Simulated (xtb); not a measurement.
# C2H7BCl− (SMILES CC[BH2-]Cl): GFN2-xTB (ALPB methanol)

Aim: an optimisation with harmonic vibrations of C2H7BCl−. 

Program for the calculation: xtb 6.7.1.

6 further runs of the same task are left out: 6 set aside as unsound or not needed.

## 1. The structure to begin with

The species is C2H7BCl− (11 atoms), meant as a singlet with charge -1. As SMILES, `CC[BH2-]Cl`. All atoms were displaced at random from a relaxed shape. The run starts from this shape.

Bond lengths: C1–C2 1.609 Å, C2–B3 1.538 Å, B3–Cl4 1.987 Å, C1–H5 0.888 Å, C1–H6 1.269 Å, C1–H7 1.025 Å, C2–H8 1.095 Å, C2–H9 1.090 Å, B3–H10 1.005 Å, B3–H11 1.229 Å. Some angles: C1–C2–B3 115.0°, C2–B3–Cl4 110.4°, C1–C2–H8 128.5°, C1–C2–H9 99.1°, B3–C2–H8 109.8°, B3–C2–H9 103.9°, C2–C1–H5 103.0°, C2–C1–H6 113.5°, C2–C1–H7 98.6°, C2–B3–H10 116.7°.

## 2. An optimisation with harmonic vibrations at GFN2-xTB (ALPB methanol)

Input file coord:

```
$coord angs
     0.1736870     1.3914120     0.2047230  C
    -0.4843760    -0.0731130     0.1064380  C
     0.4776930    -1.1912830    -0.3285620  B
    -0.4570600    -2.9445410    -0.3360260  Cl
     0.5311010     1.5047200    -0.6004310  H
    -0.6802630     2.3238300     0.3170170  H
     0.7869860     1.2299720     1.0099750  H
    -1.2993610    -0.4961080     0.7023290  H
    -1.1180560     0.0806900    -0.7672470  H
     1.1184010    -0.9720660    -1.0715300  H
     1.0256910    -1.5025790     0.7262020  H
$end
```

The run is started by

```bash
$ xtb coord --cma --wbo --ohess vtight --alpb methanol -c -1 | tee coord.out
```

What it wrote:

```text
* xtb version 6.7.1
   ID    Z sym.   atoms
    1    6 C      1, 2
    2    5 B      3
    3   17 Cl     4
    4    1 H      5-11

           -------------------------------------------------
          |                Calculation Setup                |
           -------------------------------------------------

          program call               : xtb coord --cma --wbo --ohess vtight --alpb methanol -c -1
          coordinate file            : coord
          omp threads                :                     1

           -------------------------------------------------
          |                 G F N 2 - x T B                 |
           -------------------------------------------------

      * Hamiltonian:
        H0-scaling (s, p, d)           1.850000    2.230000    2.230000
        zeta-weighting                 0.500000
      * Dispersion:
        s8                             2.700000
        a1                             0.520000
        a2                             5.000000
        s9                             5.000000
      * Repulsion:
        kExp                           1.500000    1.000000
        rExp                           1.000000
      * Coulomb:
        alpha                          2.000000
        third order                    shell-resolved
        anisotropic                    true
        a3                             3.000000
        a5                             4.000000
        cn-shift                       1.200000
        cn-exp                         4.000000
        max-rad                        5.000000

      * Solvation model:               ALPB
        Solvent                        methanol
        Parameter file                 internal GFN2-xTB/ALPB
        Dielectric constant                3.2700E+01
        Reference state                gsolv [1 M gas/solution]
        Free energy shift                  3.9449E-03 Eh       2.4755E+00 kcal/mol
        Temperature                        2.9815E+02 K
        Density                            7.9200E-01 kg/L
        Solvent mass                       3.2040E+01 g/mol
        Interaction kernel             P16
        Born radius scaling (c1)           1.6600E+00
        Born radii integrator          GBOBC
        Born offset                        0.0000E+00 a0       0.0000E+00 AA
        H-bond correction              true
        Ion screening                  false
        Surface tension                    1.0000E-05 Eh       1.5569E+01 dyn/cm
        Grid points                               230 per atom

          ...................................................
          :                      SETUP                      :
          :.................................................:
          :  # basis functions                  29          :
          :  # atomic orbitals                  28          :
          :  # shells                           16          :
          :  # electrons                        26          :
          :  max. iterations                   250          :
          :  Hamiltonian                  GFN2-xTB          :
          :  restarted?                      false          :
          :  GBSA solvation                   true          :
          :  PC potential                    false          :
          :  electronic temp.          300.0000000     K    :
          :  accuracy                    1.0000000          :
          :  -> integral cutoff          0.2500000E+02      :
          :  -> integral neglect         0.1000000E-07      :
          :  -> SCF convergence          0.1000000E-05 Eh   :
          :  -> wf. convergence          0.1000000E-03 e    :
          :  Broyden damping             0.4000000          :
          :  net charge                         -1          :
          :  unpaired electrons                  0          :
          ...................................................

 iter      E             dE          RMSdq      gap      omega  full diag
   1    -13.8195214 -0.138195E+02  0.764E+00    8.02       0.0  T
   2    -14.0624476 -0.242926E+00  0.467E+00    7.42       1.0  T
   3    -14.0702840 -0.783638E-02  0.236E+00    7.71       1.0  T
[... 11 lines of this table left out ...]
  15    -14.0783061 -0.404656E-09  0.482E-05    7.56     625.3  T

   *** convergence criteria satisfied after 15 iterations ***

         #    Occupation            Energy/Eh            Energy/eV
      -------------------------------------------------------------
         1        2.0000           -0.9946307             -27.0653
       ...           ...                  ...                  ...
         7        2.0000           -0.4328309             -11.7779
         8        2.0000           -0.4129869             -11.2379
         9        2.0000           -0.3909404             -10.6380
[... 8 lines of this table left out ...]
        18                          0.1066412               2.9019
       ...                                ...                  ...
        28                          0.8915647              24.2607
      -------------------------------------------------------------
                  HL-Gap            0.2778783 Eh            7.5615 eV
             Fermi-level           -0.2039802 Eh           -5.5506 eV

[... 12 lines left out ...]
         :: total energy             -13.862218778191 Eh    ::
[... 45 lines left out ...]
          :   energy convergence         0.1000000E-06 Eh   :
          :   grad. convergence          0.2000000E-03 Eh/α :
[... 26 lines left out ...]
 * total energy  :   -13.8622188 Eh     change       -0.2603784E-10 Eh
[... 16 lines left out ...]
 * total energy  :   -13.9569454 Eh     change       -0.9472662E-01 Eh
[... 16 lines left out ...]
 * total energy  :   -13.9775993 Eh     change       -0.2065392E-01 Eh
[... 16 lines left out ...]
 * total energy  :   -13.9805601 Eh     change       -0.2960778E-02 Eh
[... 16 lines left out ...]
 * total energy  :   -13.9811779 Eh     change       -0.6178177E-03 Eh
[... 16 lines left out ...]
 * total energy  :   -13.9813571 Eh     change       -0.1792163E-03 Eh
[... 16 lines left out ...]
 * total energy  :   -13.9814661 Eh     change       -0.1089203E-03 Eh
[... 18 lines left out ...]
 * total energy  :   -13.9815060 Eh     change       -0.3995994E-04 Eh
[... 16 lines left out ...]
 * total energy  :   -13.9815155 Eh     change       -0.9510365E-05 Eh
[... 17 lines left out ...]
 * total energy  :   -13.9815329 Eh     change       -0.1740141E-04 Eh
[... 17 lines left out ...]
 * total energy  :   -13.9815426 Eh     change       -0.9715040E-05 Eh
[... 17 lines left out ...]
 * total energy  :   -13.9815470 Eh     change       -0.4403193E-05 Eh
[... 17 lines left out ...]
 * total energy  :   -13.9815491 Eh     change       -0.2073712E-05 Eh
[... 15 lines left out ...]
 * total energy  :   -13.9815493 Eh     change       -0.1531276E-06 Eh
[... 15 lines left out ...]
 * total energy  :   -13.9815493 Eh     change       -0.6102272E-07 Eh
[... 4 lines left out ...]
   *** GEOMETRY OPTIMIZATION CONVERGED AFTER 15 ITERATIONS ***
[... 2 lines left out ...]
 total energy gain   :        -0.1193306 Eh      -74.8811 kcal/mol
[... 15 lines left out ...]
 final structure:
[... 38 lines left out ...]
          |                Final Singlepoint                |
[... 18 lines left out ...]
          :  -> SCF convergence          0.1000000E-05 Eh   :
          :  -> wf. convergence          0.1000000E-03 e    :
[... 10 lines left out ...]
   *** convergence criteria satisfied after 3 iterations ***
[... 28 lines left out ...]
         :: total energy             -13.981549328638 Eh    ::
[... 90 lines left out ...]
molecular dipole:
[... 18 lines left out ...]
 * 10 selected distances

     #   Z          #   Z                                           value/Å
     1   6 C        2   6 C                                       1.5258586
     2   6 C        3   5 B                                       1.6285782
     3   5 B        4  17 Cl                                      1.8895215 (max)
     1   6 C        5   1 H                                       1.0889556 (min)
     1   6 C        6   1 H                                       1.0910762
     1   6 C        7   1 H                                       1.0889975
     2   6 C        8   1 H                                       1.0972084
     2   6 C        9   1 H                                       1.0972667
     3   5 B       10   1 H                                       1.2164240
     3   5 B       11   1 H                                       1.2162251

 * 5 distinct bonds (by element types)

   Z      Z             #   av. dist./Å        max./Å        min./Å
   1 H    5 B           2     1.2163246     1.2164240     1.2162251
   1 H    6 C           5     1.0927009     1.0972667     1.0889556
   5 B    6 C           1     1.6285782     1.6285782     1.6285782
   6 C    6 C           1     1.5258586     1.5258586     1.5258586
   5 B   17 Cl          1     1.8895215     1.8895215     1.8895215

           -------------------------------------------------
          |               Frequency Printout                |
           -------------------------------------------------
 projected vibrational frequencies (cm⁻¹)
eigval :       -0.00    -0.00    -0.00    -0.00    -0.00     0.00
eigval :       85.46   193.22   215.90   287.45   530.60   656.68
eigval :      843.86   845.86   942.18  1034.82  1056.68  1085.30
eigval :     1091.46  1222.95  1264.45  1315.28  1392.59  1502.83
eigval :     1514.51  1524.24  2121.92  2226.65  2892.13  2922.56
eigval :     2966.96  3000.78  3012.86
 reduced masses (amu)
   1: 27.39   2: 12.63   3: 25.12   4: 13.36   5: 24.95   6:  6.36   7:  9.99   8: 13.07
   9:  1.81  10: 19.36  11: 12.60  12:  2.00  13:  4.11  14:  7.08  15:  1.85  16:  4.08
  17:  5.71  18:  3.95  19:  7.00  20:  2.08  21:  3.01  22:  4.65  23:  3.06  24:  1.55
  25:  1.53  26:  1.96  27:  1.89  28:  1.33  29:  1.96  30:  1.48  31:  1.80  32:  1.93
  33:  1.36
 IR intensities (km·mol⁻¹)
   1:  9.20   2:  2.71   3: 13.66   4:  1.26   5: 11.27   6:  8.99   7:  0.64   8:  0.15
   9:  0.71  10:  5.95  11: 13.27  12:  5.09  13: 32.76  14: 13.09  15:  4.96  16: 57.47
  17:188.92  18: 16.98  19:207.97  20:243.29  21:  3.59  22:  7.16  23:  5.28  24:  0.02
  25:  1.09  26:  7.00  27:603.55  28:370.94  29:162.15  30:118.63  31:131.35  32:109.64
  33: 57.08
 Raman intensities (Ä⁴*amu⁻¹)
   1:  0.00   2:  0.00   3:  0.00   4:  0.00   5:  0.00   6:  0.00   7:  0.00   8:  0.00
   9:  0.00  10:  0.00  11:  0.00  12:  0.00  13:  0.00  14:  0.00  15:  0.00  16:  0.00
  17:  0.00  18:  0.00  19:  0.00  20:  0.00  21:  0.00  22:  0.00  23:  0.00  24:  0.00
Molecule has the following symmetry elements: (sigma)
It seems to be the Cs point group
  25:  0.00  26:  0.00  27:  0.00  28:  0.00  29:  0.00  30:  0.00  31:  0.00  32:  0.00
  33:  0.00
 output can be read by thermo (or use thermo option).
 writing <g98.out> molden fake output.
 recommended (thermochemical) frequency scaling factor: 1.0
           -------------------------------------------------
          |             Thermodynamic Functions             |
           -------------------------------------------------

cs  symmetry found (for desy threshold:  0.10E+00) used in thermo

          ...................................................
          :                      SETUP                      :
          :.................................................:
          :  # frequencies                          27      :
          :  # imaginary freq.                       0      :
          :  linear?                             false      :
          :  only rotor calc.                    false      :
          :  symmetry                               cs      :
          :  rotational number                       1      :
          :  scaling factor                  1.0000000      :
          :  rotor cutoff                   50.0000000 cm⁻¹ :
          :  imag. cutoff                  -20.0000000 cm⁻¹ :
          :.................................................:

    mode    ω/cm⁻¹     T·S(HO)/kcal·mol⁻¹    T·S(FR)/kcal·mol⁻¹   T·S(vib)
   ------------------------------------------------------------------------
       1     85.46    -1.12146 ( 89.51%)    -0.89740 ( 10.49%)    -1.09796
       2    193.22    -0.65495 ( 99.55%)    -0.65593 (  0.45%)    -0.65496
       3    215.90    -0.59429 ( 99.71%)    -0.62307 (  0.29%)    -0.59437
       4    287.45    -0.44392 ( 99.91%)    -0.53831 (  0.09%)    -0.44401
   ------------------------------------------------------------------------

   temp. (K)  partition function   enthalpy   heat capacity  entropy
                                   cal/mol     cal/K/mol   cal/K/mol   J/K/mol
 298.15  VIB   12.3                 1878.844     12.989     11.210
         ROT  0.831E+05              888.752      2.981     25.493
         INT  0.102E+07             2767.596     15.970     36.703
         TR   0.658E+27             1481.254      4.968     38.934
         TOT                        4248.8498    20.9383    75.6376   316.4678

       T/K    H(0)-H(T)+PV         H(T)/Eh          T*S/Eh         G(T)/Eh
   ------------------------------------------------------------------------
    298.15    0.677097E-02    0.927722E-01    0.359379E-01    0.568343E-01
   ------------------------------------------------------------------------

         :::::::::::::::::::::::::::::::::::::::::::::::::::::
         ::                  THERMODYNAMIC                  ::
         :::::::::::::::::::::::::::::::::::::::::::::::::::::
         :: total free energy         -13.924715026443 Eh   ::
         ::.................................................::
         :: total energy              -13.981549331932 Eh   ::
         :: zero point energy           0.086001210550 Eh   ::
         :: G(RRHO) w/o ZPVE           -0.029166905061 Eh   ::
         :: G(RRHO) contrib.            0.056834305489 Eh   ::
         :::::::::::::::::::::::::::::::::::::::::::::::::::::

optimized geometry written to: xtbopt.coord

           -------------------------------------------------
          | TOTAL ENERGY              -13.981549331932 Eh   |
          | TOTAL ENTHALPY            -13.888777148233 Eh   |
          | TOTAL FREE ENERGY         -13.924715026443 Eh   |
          | GRADIENT NORM               0.000084427310 Eh/α |
          | HOMO-LUMO GAP               9.144524463447 eV   |
           -------------------------------------------------

------------------------------------------------------------------------
------------------------------------------------------------------------
 total:
 * wall-time:     0 d,  0 h,  0 min,  0.290 sec
 *  cpu-time:     0 d,  0 h,  0 min,  0.290 sec
 * ratio c/w:     1.000 speedup
 SCF:
 * wall-time:     0 d,  0 h,  0 min,  0.005 sec
 *  cpu-time:     0 d,  0 h,  0 min,  0.005 sec
 * ratio c/w:     1.000 speedup
 ANC optimizer:
 * wall-time:     0 d,  0 h,  0 min,  0.058 sec
 *  cpu-time:     0 d,  0 h,  0 min,  0.058 sec
 * ratio c/w:     1.000 speedup
 analytical hessian:
 * wall-time:     0 d,  0 h,  0 min,  0.218 sec
 *  cpu-time:     0 d,  0 h,  0 min,  0.218 sec
 * ratio c/w:     1.000 speedup
```

Standard error:

```text
normal termination of xtb
```

It also wrote vibspectrum:

```text
$vibrational spectrum
#  mode     symmetry     wave number   IR intensity    selection rules
#                         cm**(-1)      (km*mol⁻¹)        IR
     1                      -0.00         0.00000          -
     2                      -0.00         0.00000          -
     3                      -0.00         0.00000          -
     4                      -0.00         0.00000          -
     5                      -0.00         0.00000          -
     6                       0.00         0.00000          -
     7        a             85.46         0.63666         YES
     8        a            193.22         0.14897         YES
     9        a            215.90         0.70747         YES
    10        a            287.45         5.95269         YES
    11        a            530.60        13.27359         YES
    12        a            656.68         5.09115         YES
    13        a            843.86        32.75780         YES
    14        a            845.86        13.09486         YES
    15        a            942.18         4.95503         YES
    16        a           1034.82        57.47295         YES
    17        a           1056.68       188.92164         YES
    18        a           1085.30        16.98007         YES
    19        a           1091.46       207.96830         YES
    20        a           1222.95       243.28502         YES
    21        a           1264.45         3.58542         YES
    22        a           1315.28         7.16111         YES
    23        a           1392.59         5.27718         YES
    24        a           1502.83         0.01925         YES
    25        a           1514.51         1.08724         YES
    26        a           1524.24         6.99608         YES
    27        a           2121.92       603.54568         YES
    28        a           2226.65       370.94041         YES
    29        a           2892.13       162.15219         YES
    30        a           2922.56       118.62870         YES
    31        a           2966.96       131.35310         YES
    32        a           3000.78       109.63852         YES
    33        a           3012.86        57.08090         YES
$end
```

Run time: 0.31 s. Hardware: 1 thread of Intel Xeon Platinum 8375C at 2.90GHz (Ice Lake), shared host.

## 3. Summary of results

At GFN2-xTB (ALPB methanol):

| quantity | value |
| --- | --- |
| total energy at the end | -13.98155 Eh |
| HOMO energy | -9.59 eV |
| LUMO energy | -0.45 eV |
| HOMO–LUMO gap | 9.14 eV |
| dispersion energy | -20.30 kJ/mol |
| solvent term in the energy | -235.6 kJ/mol |
| mean polarisability (D4 model) | 63.9 bohr³ |
| lowest harmonic wavenumber | 85 cm⁻¹ |
| highest harmonic wavenumber | 3013 cm⁻¹ |
| zero-point energy | 225.8 kJ/mol |

In words: At the final geometry: Bond lengths: C1–C2 1.526 Å, C2–B3 1.629 Å, B3–Cl4 1.890 Å, C1–H5 1.089 Å, C1–H6 1.091 Å, C1–H7 1.089 Å, C2–H8 1.097 Å, C2–H9 1.097 Å, B3–H10 1.216 Å, B3–H11 1.216 Å. Some angles: C1–C2–B3 112.8°, C2–B3–Cl4 107.3°, C1–C2–H8 108.7°, C1–C2–H9 108.8°, B3–C2–H8 110.2°, B3–C2–H9 110.1°, C2–C1–H5 109.9°, C2–C1–H6 111.6°, C2–C1–H7 109.9°, C2–B3–H10 113.7°. All 27 modes are real, so the shape is a minimum at this level. Mulliken charges run from -0.57 on Cl4 to +0.33 on B3.
